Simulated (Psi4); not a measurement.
**PBE0/aug-cc-pVDZ run of GeCl2 (SMILES [Cl][Ge][Cl])**

Aim: the vertical electron affinity of GeCl2 at PBE0/aug-cc-pVDZ, from 2 runs. 

Program for the calculation: Psi4 1.11.

1 further run of the same task is left out (set aside as unsound or not needed).

## (1) The system as given

GeCl2 has 3 atoms, charge 0, and is taken as a singlet. As SMILES, `[Cl][Ge][Cl]`. The shape comes from GFN2-xTB, which is rough for such elements, and wasn't checked as a minimum.

Bond lengths: Ge1–Cl2 2.162 Å, Ge1–Cl3 2.162 Å. Angles: Cl2–Ge1–Cl3 99.5°.

## (2) Energy and forces at PBE0/aug-cc-pVDZ

Contents of run_ase.py:

```python
import numpy as np
from ase.calculators.psi4 import Psi4
from ase import Atoms

atoms = Atoms(['Ge', 'Cl', 'Cl'], positions=[
    [0.004890, -0.007110, -0.931180],
    [1.647840, -0.018820, 0.474730],
    [-1.652730, 0.025930, 0.456450],
])
calc = Psi4(atoms=atoms, method='pbe0', basis='aug-cc-pVDZ', memory='1600MB', num_threads=1, charge=0, multiplicity=1, label='cl2ge')
calc.psi4.set_options({'puream': True, 'e_convergence': 1e-09, 'd_convergence': 1e-08, 'scf_type': 'pk', 'dft_radial_points': 99, 'dft_spherical_points': 590})
atoms.calc = calc

forces = atoms.get_forces()
print(f'energy: {atoms.get_potential_energy():.6f} eV')
print('forces / eV A^-1')
print(np.round(forces, 5))
```

Started as:

```bash
$ python run_ase.py
```

cl2ge.dat:

```text
[...]
  Running in c1 symmetry.
[...]
  Nuclear repulsion =  312.606017933749115
[...]
  Multiplicity = 1
[...]
  Nalpha       = 33
  Nbeta        = 33
[...]
    Number of basis functions: 90
[...]
   @RKS iter   1: -2996.34435548273404   -3.18397e+00   1.20836e-02 ADIIS/DIIS
[...]
   @RKS iter  12: -2996.91167221368505    9.09495e-13   6.61958e-10 DIIS
[...]
    Orbital Energies [Eh]
    ---------------------
    Doubly Occupied:
       1A   -399.214206     2A   -101.721786     3A   -101.721731
       4A    -50.029058     5A    -44.511794     6A    -44.510400
       7A    -44.509763     8A     -9.538337     9A     -9.538275
      10A     -7.269568    11A     -7.269507    12A     -7.265843
      13A     -7.265781    14A     -7.264049    15A     -7.263988
      16A     -6.374551    17A     -4.530651    18A     -4.526699
      19A     -4.523541    20A     -1.320759    21A     -1.319165
      22A     -1.316473    23A     -1.316450    24A     -1.313070
      25A     -0.865173    26A     -0.837964    27A     -0.542437
      28A     -0.414015    29A     -0.379034    30A     -0.374354
      31A     -0.347102    32A     -0.331823    33A     -0.299596
[...]
  @RKS Final Energy: -2996.91167221368505
   => Energetics <=
    Nuclear Repulsion Energy =            312.6060179337491149
    One-Electron Energy =               -4787.8519102264135654
    Two-Electron Energy =                1580.1931480900220777
    DFT Exchange-Correlation Energy =    -101.8589280110429627
    Empirical Dispersion Energy =           0.0000000000000000
    VV10 Nonlocal Energy =                  0.0000000000000000
    Total Energy =                      -2996.9116722136850512
[...]
 Multipole Moments:
 ------------------------------------------------------------------------------------
     Multipole            Electronic (a.u.)      Nuclear  (a.u.)        Total (a.u.)
 ------------------------------------------------------------------------------------
 L = 1.  Multiply by 2.5417464519 to convert [e a0] to [Debye]
 Dipole X            :          0.0296228           -0.0265271            0.0030957
 Dipole Y            :         -0.0441926            0.0385701           -0.0056225
 Dipole Z            :         -5.7891898            5.0514324           -0.7377574
 Magnitude           :                                                    0.7377854
[...]
  -Total Gradient:
     Atom            X                  Y                   Z
    ------   -----------------  -----------------  -----------------
       1       -0.000169596085     0.000123289996     0.015994527701
       2       -0.010368997329     0.000080428861    -0.008010405299
       3        0.010538515599    -0.000203588917    -0.007967083932
[...]
```

The script printed:

```text
energy: -81550.120394 eV
forces / eV A^-1
[[ 0.00872 -0.00634 -0.82247]
 [ 0.5332  -0.00414  0.41191]
 [-0.54191  0.01047  0.40968]]
```

Run time: 85 s. Hardware: 1 thread of Intel Xeon 6975P-C (Granite Rapids), shared host; peak memory 0.96 GiB.

## (3) The doublet anion

Contents of cl2ge.py:

```python
import psi4

psi4.set_memory('1600 MB')
psi4.set_num_threads(1)
psi4.core.set_output_file('run.log', False)

mol = psi4.geometry("""
-1 2
Ge     0.00924076    -0.01343595    -1.75967517
Cl     3.11396630    -0.03556465     0.89710968
Cl    -3.12320706     0.04900060     0.86256549
units bohr
symmetry c1
no_reorient
no_com
""")

psi4.set_options({
    'basis': 'aug-cc-pVDZ',
    'reference': 'uks',
    'puream': True,
    'e_convergence': 1e-09,
    'd_convergence': 1e-08,
    'scf_type': 'pk',
    'dft_radial_points': 99,
    'dft_spherical_points': 590,
    'maxiter': 200,
})

e_tot, wfn = psi4.gradient('PBE0', return_wfn=True)
print('gradient / Eh bohr^-1')
print(e_tot.np.round(6))
print(f'energy = {wfn.energy():.10f} Eh')
```

Started as:

```bash
$ python cl2ge.py
```

run.log:

```text
[...]
  Running in c1 symmetry.
[...]
  Nuclear repulsion =  312.606018086892789
[...]
  Multiplicity = 2
[...]
  Nalpha       = 34
  Nbeta        = 33
[...]
    Number of basis functions: 90
[...]
   @UKS iter   1: -2996.17523749242173   -3.01486e+00   1.30415e-02 ADIIS/DIIS
[...]
   @UKS iter  14: -2996.95685015648496   -1.81899e-12   2.11148e-09 DIIS
[...]
   @S^2 Observed:                7.550315131E-01
[...]
    Orbital Energies [Eh]
    ---------------------
    Alpha Occupied:
       1A   -398.955912     2A   -101.517200     3A   -101.517160
       4A    -49.772123     5A    -44.254077     6A    -44.253995
       7A    -44.253523     8A     -9.334394     9A     -9.334347
      10A     -7.065419    11A     -7.065373    12A     -7.061581
      13A     -7.061535    14A     -7.060981    15A     -7.060935
      16A     -6.118314    17A     -4.273313    18A     -4.270370
      19A     -4.269662    20A     -1.065869    21A     -1.063606
      22A     -1.061189    23A     -1.059273    24A     -1.058680
      25A     -0.662863    26A     -0.638142    27A     -0.333119
      28A     -0.212302    29A     -0.181904    30A     -0.180060
      31A     -0.154675    32A     -0.138951    33A     -0.092729
      34A      0.023809
[...]
  @UKS Final Energy: -2996.95685015648496
   => Energetics <=
    Nuclear Repulsion Energy =            312.6060180868927887
    One-Electron Energy =               -4802.7706072628079710
    Two-Electron Energy =                1595.2586153371487399
    DFT Exchange-Correlation Energy =    -102.0508763177180072
    Empirical Dispersion Energy =           0.0000000000000000
    VV10 Nonlocal Energy =                  0.0000000000000000
    Total Energy =                      -2996.9568501564849612
[...]
 Multipole Moments:
 ------------------------------------------------------------------------------------
     Multipole            Electronic (a.u.)      Nuclear  (a.u.)        Total (a.u.)
 ------------------------------------------------------------------------------------
 L = 1.  Multiply by 2.5417464519 to convert [e a0] to [Debye]
 Dipole X            :         -0.1412912            0.1386114           -0.0026798
 Dipole Y            :          0.2042587           -0.2015393            0.0027195
 Dipole Z            :         26.7498327          -26.3951276            0.3547051
 Magnitude           :                                                    0.3547257
[...]
  -Total Gradient:
     Atom            X                  Y                   Z
    ------   -----------------  -----------------  -----------------
       1       -0.000402978371     0.000450850444     0.058879802106
       2       -0.033611449835     0.000233386578    -0.029578651807
       3        0.034014345736    -0.000684102432    -0.029283505165
[...]
```

On the terminal:

```text
gradient / Eh bohr^-1
[[-0.000403  0.000451  0.05888 ]
 [-0.033611  0.000233 -0.029579]
 [ 0.034014 -0.000684 -0.029284]]
energy = -2996.9568501565 Eh
```

It took 88 s on 1 thread of Intel Xeon 6975P-C (Granite Rapids), shared host; peak memory 0.92 GiB.

## (4) Summary of results

At PBE0/aug-cc-pVDZ:

| quantity | value |
| --- | --- |
| singlet GeCl2: total energy | -2996.91167 Eh |
| singlet GeCl2: dipole moment | 1.88 D |
| singlet GeCl2: HOMO energy | -8.15 eV |
| singlet GeCl2: LUMO energy | -3.10 eV |
| singlet GeCl2: HOMO–LUMO gap | 5.05 eV |
| singlet GeCl2: largest force on an atom | 0.823 eV/Å |
| doublet anion: total energy | -2996.95685 Eh |
| doublet anion: HOMO energy (highest over α and β) | 0.65 eV |
| doublet anion: LUMO energy (lowest over α and β) | 3.31 eV |
| doublet anion: ⟨S²⟩ | 0.755 |
| doublet anion: largest force on an atom | 3.028 eV/Å |
| vertical electron affinity (to the doublet anion) | 1.229 eV |

At fixed nuclei the extra electron is bound by 1.23 eV (28 kcal/mol). The largest force (singlet GeCl2) is 0.82 eV/Å: the shape isn't a stationary point for this species at this level. The HOMO (doublet anion) lies at positive energy, 0.65 eV; only total energies tell whether the electron is bound.
